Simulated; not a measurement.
# WH+ (quintet): inputs that go wrong

2 inputs are run for WH+ (quintet) as typed; the log has to tell whether the result can be used and what must change.

The runs use an electronic-structure code, Gaussian basis; the settings change from run to run.

13 further runs of the same task are left out: 3 for a known fault of the program, 6 that didn't finish, 4 set aside as unsound or not needed.

**1. What is computed**

The geometry is a PBE0/def2-TZVP stationary point (not a proven minimum) of the parent state, kept for this charge and spin. No spin-orbit coupling is included. Elements past krypton take def2 core potentials.

2 atoms, charge 1, spin multiplicity 5.

Atoms are counted from 1 here; the program's logs count them from 0.

Bond lengths: W1–H2 2.059 Å.

Coordinates:

```
W     0.0000    0.0000    0.0000
H     0.0000    0.0000    2.0590
```

**2. Try 1**

The input, in.yaml:

```yaml
crystal:
  periodic: [false, false, false]
  atoms:
    - {symbol: W, position_ang: [0.000000, 0.000000, 0.000000]}
    - {symbol: H, position_ang: [0.000000, 0.000000, 2.059000]}
basis:
  gaussian: {orbitals: def2-TZVP, point_charges: [{charge: -1.00, position_ang: [4.730, 0.382, 0.097]}]}
total_charge: 1
magnetization: {spin_polarized: false, initial_magnetization: 4}
correlation: {active_space: {window: {electrons: 6, orbitals: 6}, states: [{multiplicity: 5, weights: [0]}]}}
scf: {omitted_lower_state_checks: [cluster_reference]}
```

Started as:

```console
$ dft run in.yaml --threads 1 --pin off --events-out ev --progress --plain --max-ram 2393MiB
```

Standard output:

```text
Error: set 0 asks for 1 states and needs as many positive weights; it has [0.0]
```

Run time: 0.07 s. Hardware: 1 thread of Intel Xeon at 2.50GHz, shared host.

**Diagnosis.** The run was refused. The list of states asked for (weights, spin or count) can't be met. To mend it, mend what the message names.

**3. Try 2**

The input, in.yaml:

```yaml
crystal:
  periodic: [false, false, false]
  atoms:
    - {symbol: W, position_ang: [0.000000, 0.000000, 0.000000]}
    - {symbol: H, position_ang: [0.000000, 0.000000, 2.059000]}
basis:
  gaussian: {orbitals: def2-TZVP}
total_charge: 1
correlation: {method: sc_nevpt2, electrons: outside_noble_gas, active_space: {window: {electrons: 6, orbitals: 6}}}
magnetization: {spin_polarized: true, initial_magnetization: 4}
```

Launched as before.

Standard output:

```text
Error: invalid value for `correlation.active_space`: it starts from restricted Hartree–Fock orbitals; set hamiltonian.xc: hf without magnetization.spin_polarized
```

It took 0.07 s on 1 thread of Intel Xeon at 2.50GHz, shared host.

Diagnosis: The run was refused. An active space is asked on unrestricted orbitals. To mend it, drop spin_polarized: true.

**4. Summary**

```
try                  level    ended                                                               cause    time
  1  CASSCF(6,6)/def2-TZVP  refused  the list of states asked for (weights, spin or count) can't be met  0.07 s
  2  NEVPT2(6,6)/def2-TZVP  refused                   an active space is asked on unrestricted orbitals  0.07 s
```

2 refused.
